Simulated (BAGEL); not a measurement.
# RI-MP2/def2-SVPD (density fitting with qzvpp-jkfit) run of SiHCl2F (SMILES F[SiH](Cl)Cl)

Aim: the energy change on altering one bond length of SiHCl2F at RI-MP2/def2-SVPD (density fitting with qzvpp-jkfit), from 2 runs. 

Program for the calculation: BAGEL 1.2.2.

1 further run of the same task is left out (set aside as unsound or not needed). Runs told in other sessions of the task aren't counted.

**1. The system as given**

The species is SiHCl2F (5 atoms), meant as a singlet with charge 0. As SMILES, `F[SiH](Cl)Cl`. The shape is that of a PBE0-D4/def2-TZVP optimisation.

Bond lengths: F1–Si2 1.581 Å, Si2–Cl3 2.024 Å, Si2–Cl4 2.024 Å, Si2–H5 1.467 Å. Angles: F1–Si2–Cl3 108.4°, F1–Si2–Cl4 108.4°, Cl3–Si2–Cl4 110.2°, F1–Si2–H5 109.1°, Cl3–Si2–H5 110.4°, Cl4–Si2–H5 110.4°.

**2. The energy at RI-MP2/def2-SVPD (density fitting with qzvpp-jkfit)**

Input file mp2.json:

```json
{ "bagel": [

{
  "title": "molecule",
  "basis": "def2-svpd.json",
  "df_basis": "qzvpp-jkfit",
  "angstrom": true,
  "geometry": [
    { "atom": "F", "xyz": [    0.035500,   -0.682700,    1.466900 ] },
    { "atom": "Si", "xyz": [    0.115700,   -0.048400,    0.020800 ] },
    { "atom": "Cl", "xyz": [   -0.511900,    1.872300,    0.131500 ] },
    { "atom": "Cl", "xyz": [   -1.092800,   -1.108700,   -1.208300 ] },
    { "atom": "H", "xyz": [    1.503300,   -0.106100,   -0.452400 ] }
  ]
},
{ "title": "hf" },
{ "title": "mp2", "ncore": 16 }

]}
```

The basis set def2-SVPD is read from a file made from the Basis Set Exchange's data (not shown).

Started as:

```sh
$ BAGEL_NUM_THREADS=1 BAGEL mp2.json > mp2.out
```

Output:

```text
* using 1 threads per process

  ===============================================================
  ===============================================================

  *** Geometry ***

  { "atom" : "F", "xyz" : [      0.067085,     -1.290116,      2.772039 ] },
  { "atom" : "Si", "xyz" : [      0.218641,     -0.091463,      0.039306 ] },
  { "atom" : "Cl", "xyz" : [     -0.967351,      3.538134,      0.248499 ] },
  { "atom" : "Cl", "xyz" : [     -2.065093,     -2.095139,     -2.283356 ] },
  { "atom" : "H", "xyz" : [      2.840825,     -0.200500,     -0.854912 ] },

  Number of auxiliary basis functions:      479

  Since a DF basis is specified, we compute 2- and 3-index integrals:
    o Being stored without compression. Storage requirement is 0.046 GB

  Number of basis functions:      109
  Number of electrons      :       58

    * METHOD: MOLECULE                             0.19

  *** RHF ***

  === Nuclear Repulsion ===
   281.0984981969

      * DIIS with orbital gradients will be used.

  === RHF iteration (def2-svpd.json) ===
      0      -1307.44348260          0.01735730           0.10
      1      -1307.58720495          0.01275698           0.10
      2      -1307.67641008          0.00113021           0.10
      3      -1307.67767916          0.00035205           0.10
      4      -1307.67781146          0.00008160           0.10
      5      -1307.67781928          0.00002501           0.10
      6      -1307.67782025          0.00000845           0.10
      7      -1307.67782036          0.00000144           0.10
      8      -1307.67782036          0.00000075           0.10
      9      -1307.67782036          0.00000017           0.10
     10      -1307.67782036          0.00000006           0.10
     11      -1307.67782036          0.00000002           0.10
     12      -1307.67782036          0.00000001           0.10
    * SCF iteration converged.

    * Permanent dipole moment:
           (   -0.394320,    -0.052781,     0.288259) a.u.

    * METHOD: HF                                   1.47

  *** RHF ***

  === Nuclear Repulsion ===
   281.0984981969

      * DIIS with orbital gradients will be used.

  === RHF iteration (def2-svpd.json) ===
      0      -1307.67782036          0.00000000           0.10
    * SCF iteration converged.

    * Permanent dipole moment:
           (   -0.394320,    -0.052781,     0.288259) a.u.

  === DF-MP2 calculation ===

    * freezing 16 orbitals
    * 3-index integral transformation done
    * assembly done

      MP2 correlation energy:   -0.5791593189      0.06

      MP2 total energy:       -1308.2569796786

    * METHOD: MP2                                  0.26

  ===============================================================
```

It took 2 s on 1 thread of Arm Neoverse V2, shared host; peak memory 0.14 GiB.

**3. The distorted shape at the same level**

Input file job.json:

```json
{ "bagel": [

{
  "title": "molecule",
  "basis": "def2-svpd.json",
  "df_basis": "qzvpp-jkfit",
  "angstrom": true,
  "geometry": [
    { "atom": "F", "xyz": [      -0.380816,      -0.665389,       1.608872 ] },
    { "atom": "Si", "xyz": [      -0.300616,      -0.031089,       0.162772 ] },
    { "atom": "Cl", "xyz": [      -0.928216,       1.889611,       0.273472 ] },
    { "atom": "Cl", "xyz": [      -1.509116,      -1.091389,      -1.066328 ] },
    { "atom": "H", "xyz": [       1.503300,      -0.106100,      -0.452400 ] }
  ]
},

{ "title": "hf" },

{ "title": "mp2", "ncore": 16 }

]}
```

The basis set def2-SVPD is read from a file made from the Basis Set Exchange's data (not shown).

Started as:

```sh
$ BAGEL_NUM_THREADS=1 BAGEL job.json > job.out
```

Output:

```text
* using 1 threads per process

  ===============================================================
  ===============================================================

  *** Geometry ***

  { "atom" : "F", "xyz" : [     -0.719638,     -1.257403,      3.040327 ] },
  { "atom" : "Si", "xyz" : [     -0.568082,     -0.058750,      0.307595 ] },
  { "atom" : "Cl", "xyz" : [     -1.754074,      3.570847,      0.516787 ] },
  { "atom" : "Cl", "xyz" : [     -2.851816,     -2.062426,     -2.015068 ] },
  { "atom" : "H", "xyz" : [      2.840825,     -0.200500,     -0.854912 ] },

  Number of auxiliary basis functions:      479

  Since a DF basis is specified, we compute 2- and 3-index integrals:
    o Being stored without compression. Storage requirement is 0.046 GB

  Number of basis functions:      109
  Number of electrons      :       58

    * METHOD: MOLECULE                             0.19

  *** RHF ***

  === Nuclear Repulsion ===
   279.0222421519

      * DIIS with orbital gradients will be used.

  === RHF iteration (def2-svpd.json) ===
      0      -1307.39565906          0.01716098           0.10
      1      -1307.53825992          0.01288150           0.10
      2      -1307.63081957          0.00112445           0.10
      3      -1307.63221755          0.00036325           0.10
      4      -1307.63236929          0.00008860           0.10
      5      -1307.63237929          0.00002787           0.10
      6      -1307.63238056          0.00000961           0.10
      7      -1307.63238071          0.00000190           0.10
      8      -1307.63238071          0.00000099           0.10
      9      -1307.63238071          0.00000022           0.10
     10      -1307.63238071          0.00000009           0.10
     11      -1307.63238071          0.00000003           0.10
     12      -1307.63238071          0.00000001           0.10
    * SCF iteration converged.

    * Permanent dipole moment:
           (   -0.175304,    -0.077943,     0.249286) a.u.

    * METHOD: HF                                   1.45

  *** RHF ***

  === Nuclear Repulsion ===
   279.0222421519

      * DIIS with orbital gradients will be used.

  === RHF iteration (def2-svpd.json) ===
      0      -1307.63238071          0.00000000           0.10
    * SCF iteration converged.

    * Permanent dipole moment:
           (   -0.175303,    -0.077943,     0.249286) a.u.

  === DF-MP2 calculation ===

    * freezing 16 orbitals
    * 3-index integral transformation done
    * assembly done

      MP2 correlation energy:   -0.5833333742      0.06

      MP2 total energy:       -1308.2157140878

    * METHOD: MP2                                  0.27

  ===============================================================
```

Run time: 2 s. Hardware: 1 thread of Arm Neoverse V2, shared host; peak memory 0.15 GiB.

**4. Outcome**

At RI-MP2/def2-SVPD (density fitting with qzvpp-jkfit), 16 core orbitals frozen:

| quantity | value |
| --- | --- |
| first shape: total energy | -1308.25698 Eh |
| first shape: correlation energy (16 core orbitals frozen) | -579.2 mEh |
| distorted shape: total energy | -1308.21571 Eh |
| distorted shape: correlation energy (16 core orbitals frozen) | -583.3 mEh |
| energy change with the Si2–H5 bond stretched from 1.467 to 1.907 Å | 1.123 eV |

What this shows: With the Si2–H5 bond stretched from 1.467 to 1.907 Å the energy rises by 1.12 eV (108 kJ/mol). The first shape isn't relaxed at this level, so the change isn't measured from a minimum.
